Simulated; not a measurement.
**Monolayer TaSeS (1H type, a generated structure): simulated STM**

The task: relax monolayer TaSeS (1H type, a generated structure) and compute the vacuum tail of its states by energy, as an STM tip samples it.

Method: DFT PBE+D3(BJ), scalar-relativistic, plane waves, PAW.

### Step 1. The structure to begin with

The structure is trigonal, space group P3m1 (No. 156). Conventional cell: a = 3.636 Å, b = 3.636 Å, c = 23.413 Å, α = 90.00°, β = 90.00°, γ = 120.00°. Around Ta (site symmetry 3m) lie 3 Se at 2.71 Å and 3 S at 2.71 Å. S (site symmetry 3m) is surrounded by 3 Ta at 2.71 Å. Se (site symmetry 3m) is surrounded by 3 Ta at 2.71 Å.

Coordinates:

```
CELL_PARAMETERS angstrom
3.63572 0.00000 0.00000
-1.81786 3.14862 0.00000
0.00000 0.00000 23.41329
ATOMIC_POSITIONS crystal
Ta 0.00000 0.00000 0.50000
S 0.33333 0.66667 0.57289
Se 0.33333 0.66667 0.42711
```

Free-standing sheet.

### Step 2. Relaxing the sheet and its cell in the plane

Input file input.yaml:

```yaml
crystal:
  lattice:
    - [3.6357152, 0.0, 0.0]
    - [-1.8178576, 3.14862172, 0.0]
    - [0.0, 0.0, 23.4132884908]
  atoms:
    - { symbol: Ta, position: [0.0, 0.0, 0.5] }
    - { symbol: S, position: [0.33333333, 0.66666667, 0.5728921205] }
    - { symbol: Se, position: [0.33333333, 0.66666667, 0.4271078795] }
basis:
  ecutwfc: 420
  fft_grid_basis: typed
kpoints:
  mp_grid: { grid: [12, 12, 1] }
hamiltonian:
  xc: pbe
  dispersion: d3bj
scf:
  occupations: { method: gaussian, width: 0.05 }
output:
  forces: true
  eigenvalues: true
  stress: true
efield:
  axis: 3
  dipole_correction: true
  ramp_width: 0.04
relax:
  adjacent_minimum: "off"
  f_tol: 0.02
  max_steps: 60
  cell: { fix: [c, alpha, beta], stress_tol: 0.05 }
```

Run with:

```bash
$ dft run input.yaml --threads 1 --pin off --max-ram 2211MiB --backend cpu --events-out ev --progress --plain --runs-dir out
```

What it wrote, shortened:

```text
Warning: RAYON_NUM_THREADS=1 ignored (pool sized by the plan → 1); use --threads N
[...]
Pseudopotentials: kind: paw
Pseudopotential: Ta, paw, valence charge 13, recommended cutoff 420 eV (normal), Ta.paw
Pseudopotential: S, paw, valence charge 6, recommended cutoff 420 eV (normal), S.paw
Pseudopotential: Se, paw, valence charge 16, recommended cutoff 420 eV (normal), Se.paw
Functional definition: PBE
[...]
Crystal: 3 atoms, lattice volume = 268.023 Å³
Basis set: ecut = 420 eV, 5167 PW (Γ), exchange–correlation on 50×50×320 points (8 copies of the dense FFT grid, shifted against one another)
Bands: 22, of which v1, the nominal top of the filled ones, is band 18 counted from 1 (17 counted from 0)
Symmetry: 6 space group operations
Space group: P3m1 (ITA 156), of the structure as read, at distance tolerance 6.4e-5 Å
k-points: 19 of 144 (time reversal used)
[...]
SCF iter   1: F=—  HF=-16306.190650 eV  |F-HF|=—  |Δ(HF+E_count)|=         —  Δρ=1.83e-3  dr2=1.41e-2  ethr=1.77e-3  p=-0.046 e·Å  D=-3.13e-2 V/Å  ΔV_dip=0.73 eV  dr2_dipole=1.88e-4  V_vac-E_F(+/−)=5.79/5.05 eV  ⟨swp⟩=8.1  Hψ=2155  notcnv=0
[...]
relax step   1: F+E_penalty+E_count = -16306.20039428 eV  Δ(F+E_penalty+E_count) = +0.000e0 eV  max|allowed force component| = 2.701e0 eV/Å  Δτ_max = 0.0000 Å  P = -4.357 GPa  Ω = 268.023 Å³  fix = [c, alpha, beta]  reactions: c -3.998 GPa  (7 SCF iters, dr2 threshold 1.00e-7 eV, accepted)
[...]
SCF converged after 7 iterations
Free energy (F): -16307.105227 eV
[...]
E sigma→0 (E₀):  -16307.103995 eV
Entropy (-TS):   -0.002463 eV (-0.821 meV/atom)
Fermi energy:    -1.293529 eV
Dipole field:    D = -0.011390 V/Å  (p = -0.014541 e·Å, saw-weighted, corrected)
Work function:   Φ+ = 5.7276 eV   Φ− = 5.4609 eV
Levels:          The Fermi level and band energies are counted from a zero that moves with the ramp; work functions are not
[...]
--- Forces (eV/Å), atoms counted from 1 ---
  atom   1  Ta     0.00000000    -0.00000000    -0.01586124
  atom   2  S      0.00000000    -0.00000000     0.01124862
  atom   3  Se     0.00000000    -0.00000000     0.00461242
[...]
--- Stress (GPa, compression-positive) ---
       -0.030984       0.000000      -0.000000
       -0.000000      -0.030984      -0.000000
       -0.000000      -0.000000       0.003882
  P = ⅓ Tr σ = -0.0194 GPa (-0.194 kbar)
--- Band table (eV; the first three rows and the last of 19) ---
[... band rows left out ...]
[...]
--- Relaxed structure (5 steps of the walk, 5 accepted, 1 SCFs on fresh bases) ---
  F+E_penalty+E_count = -16307.10522717 eV   max|allowed force component| = 1.586e-2 eV/Å   (the final SCF, on the basis selected at the relaxed cell)
  cell:  # Å, volume = 230.9974 Å³
    - [3.3752581216129838, -1.448031995506587e-34, -3.3992308308897998e-127]
    - [-1.6876290608064919, 2.92305927764659, -2.368609911539247e-127]
    - [-2.1890375831027943e-126, -3.025150101672485e-126, 23.4132884908]
  atoms:
    - { symbol: Ta, position: [-3.700743401630845e-17, -2.4671622953265837e-17, 0.5030600899714051] }
    - { symbol: S, position: [0.33333333333333337, 0.6666666666666666, 0.5677117030947643] }
    - { symbol: Se, position: [0.33333333333333337, 0.6666666666666666, 0.42922820693383085] }
```

Wall time 34 s (1 thread of Intel Xeon 6975P-C (Granite Rapids), shared host); peak memory 0.62 GiB.

Step by step:

```csv
step,E - E(step 1) (eV/cell),largest force component (eV/Å)
1,0.0000,2.7007
2,-0.6033,0.0990
3,-0.8690,1.1326
4,-0.9021,0.3482
5,-0.9056,0.0159
6,-0.9048,0.0159
```

Step 1 is the start. Step 6 repeats the geometry before it on a plane-wave basis chosen anew for that cell, so its energy need not be comparable with the rows above.


|  | before | after | change |
| --- | --- | --- | --- |
| a (Å) | 3.636 | 3.375 | -7.2 % |
| b (Å) | 3.636 | 3.375 | -7.2 % |
| γ (°) | 120.00 | 120.00 | -0.0 % |
| thickness between outer atoms (Å) | 3.413 | 3.242 | -5.0 % |

The cell repeats along c, and a dipole correction in the vacuum removes the field between the copies.

This gives work function 5.73 eV (top face), 5.46 eV (bottom face); dipole along +c -0.015 e·Å per cell.

### Step 3. The cell for the images

Clean surface before relaxation. Layers, bottom to top:

| plane | atoms per cell | height over the lowest (Å) |
| --- | --- | --- |
| 1 | Se | 0.00 |
| 2 | Ta | 1.73 |
| 3 | S | 3.24 |

### Step 4. Relaxing the atoms

Input file input.yaml:

```yaml
crystal:
  lattice:
    - [3.3752581216, 0.0, 0.0]
    - [-1.6876290608, 2.9230592776, 0.0]
    - [0.0, 0.0, 23.2423540468]
  atoms:
    - { symbol: Ta, position: [0.0, 0.0, 0.5046238928] }
    - { symbol: S, position: [0.3333333333, 0.6666666667, 0.5697509822] }
    - { symbol: Se, position: [0.3333333333, 0.6666666667, 0.4302490178] }
basis:
  ecutwfc: 420
  fft_grid_basis: typed
kpoints:
  mp_grid: { grid: [9, 9, 1] }
hamiltonian:
  xc: pbe
  dispersion: d3bj
scf:
  occupations: { method: gaussian, width: 0.05 }
output:
  forces: true
  eigenvalues: true
efield:
  axis: 3
  dipole_correction: true
  ramp_width: 0.04
relax:
  adjacent_minimum: "off"
  f_tol: 0.04
  max_steps: 40
```

Run with:

```bash
$ dft run input.yaml --threads 1 --pin off --max-ram 2211MiB --backend cpu --events-out ev --progress --plain --runs-dir out
```

What it wrote, shortened:

```text
Warning: RAYON_NUM_THREADS=1 ignored (pool sized by the plan → 1); use --threads N
[...]
Pseudopotentials: kind: paw
Pseudopotential: Ta, paw, valence charge 13, recommended cutoff 420 eV (normal), Ta.paw
Pseudopotential: S, paw, valence charge 6, recommended cutoff 420 eV (normal), S.paw
Pseudopotential: Se, paw, valence charge 16, recommended cutoff 420 eV (normal), Se.paw
Functional definition: PBE
[...]
Crystal: 3 atoms, lattice volume = 229.311 Å³
Basis set: ecut = 420 eV, 4529 PW (Γ), exchange–correlation on 48×48×320 points (8 copies of the dense FFT grid, shifted against one another)
Bands: 22, of which v1, the nominal top of the filled ones, is band 18 counted from 1 (17 counted from 0)
Symmetry: 6 space group operations
Space group: P3m1 (ITA 156), of the structure as read, at distance tolerance 6.1e-5 Å
k-points: 12 of 81 (time reversal used)
[...]
Entropy (-TS):   -0.003737 eV (-1.246 meV/atom)
Fermi energy:    -1.257688 eV
Dipole field:    D = -0.011087 V/Å  (p = -0.014049 e·Å, saw-weighted, corrected)
Work function:   Φ+ = 5.7175 eV   Φ− = 5.4599 eV
Levels:          The Fermi level and band energies are counted from a zero that moves with the ramp; work functions are not
[...]
--- Forces (eV/Å), atoms counted from 1 ---
  atom   1  Ta    -0.00000000     0.00000000     0.00140897
  atom   2  S      0.00000000     0.00000000    -0.02942561
  atom   3  Se    -0.00000000     0.00000000     0.02800610
[...]
--- Band table (eV; the first three rows and the last of 12) ---
[... band rows left out ...]
[...]
--- Relaxed structure (2 steps of the walk, 2 accepted, 0 SCFs on fresh bases) ---
  F+E_penalty+E_count = -16307.10411418 eV   max|allowed force component| = 2.942e-2 eV/Å
  atoms:
    - { symbol: Ta, position: [-6.162975822039155e-33, -3.700743415524895e-17, 0.5046238928] }
    - { symbol: S, position: [0.33333333333333337, 0.6666666666666667, 0.5697509822000001] }
    - { symbol: Se, position: [0.33333333333333337, 0.6666666666666667, 0.4302490178000001] }
```

Wall time 5.4 s (1 thread of Intel Xeon 6975P-C (Granite Rapids), shared host); peak memory 0.55 GiB.

The steps of the relaxation:

```csv
step,energy from step 1 (eV/cell),largest force component (eV/Å)
1,0.0000,0.0293
2,0.0000,0.0294
```

Step 1 is the start.

This gives work function 5.72 eV (top face), 5.46 eV (bottom face); dipole along +c -0.014 e·Å per cell.

[end of part 1 of 2]
